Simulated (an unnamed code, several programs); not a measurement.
Cd₂TeS as one 4-atom ordering (P-4m2) on the zincblende lattice, relaxed with r2SCAN in the unnamed code (plane waves, PAW): it is tetragonal, P-4m2 (No. 115); conventional cell a = 4.408 Å, c = 6.182 Å, 30.03 Å³ an atom. Around S lie 4 Cd at 2.59 Å; around Cd lie 2 S at 2.59 Å and 2 Te at 2.80 Å; around Te lie 4 Cd at 2.80 Å. The cell was then scaled with its shape and fractional coordinates held, which makes it stiffer than a relaxed compression. All values are calculated for a non-magnetic cell, which may be hypothetical.

```csv
V (Å³/atom),E (meV/atom)
28.229,18.47
30.031,0.00
30.932,3.97
31.833,14.95
```

Task: Pass a cubic E = c₀ + c₁u + c₂u² + c₃u³, with u = V − 30.256 Å³, through these points.

Result: c₀ = 0.26, c₁ = +2.288, c₂ = 4.939, c₃ = -0.3065 (meV and Å³).

Task: Where is the minimum, and what bulk modulus follows?

Result: dE/du = 0 at u = -0.227, so V₀ = 30.03 Å³. B = V₀ d²E/dV² = 30.03 × (2c₂ + 6c₃u) = 30.03 × 10.295 = 309 meV/Å³, and 1 meV/Å³ is 0.16022 GPa: 50 GPa. A third-order Birch-Murnaghan fit to all five points gives 30.03 Å³ and 49 GPa.

Task: Predict the energy and the pressure at the withheld volume, 29.130 Å³.

Result: With u = -1.126: E ≈ 4.38 meV and P = −dE/dV ≈ +1.60 GPa. The run gives 4.33 meV and, from its stress, +1.59 GPa.

Run times: 5 of the runs behind this (r2SCAN single point; inputs of 4 atoms) took 12 to 16 s of wall time each (median 16 s), on 2 threads of Arm Neoverse V1. Launch command: `dft run input.yaml --threads 2 --pin off --max-ram 2764MiB --backend cpu --events-out ev --progress --plain --runs-dir out`. The hosts were shared, and the unnamed code was a development build.
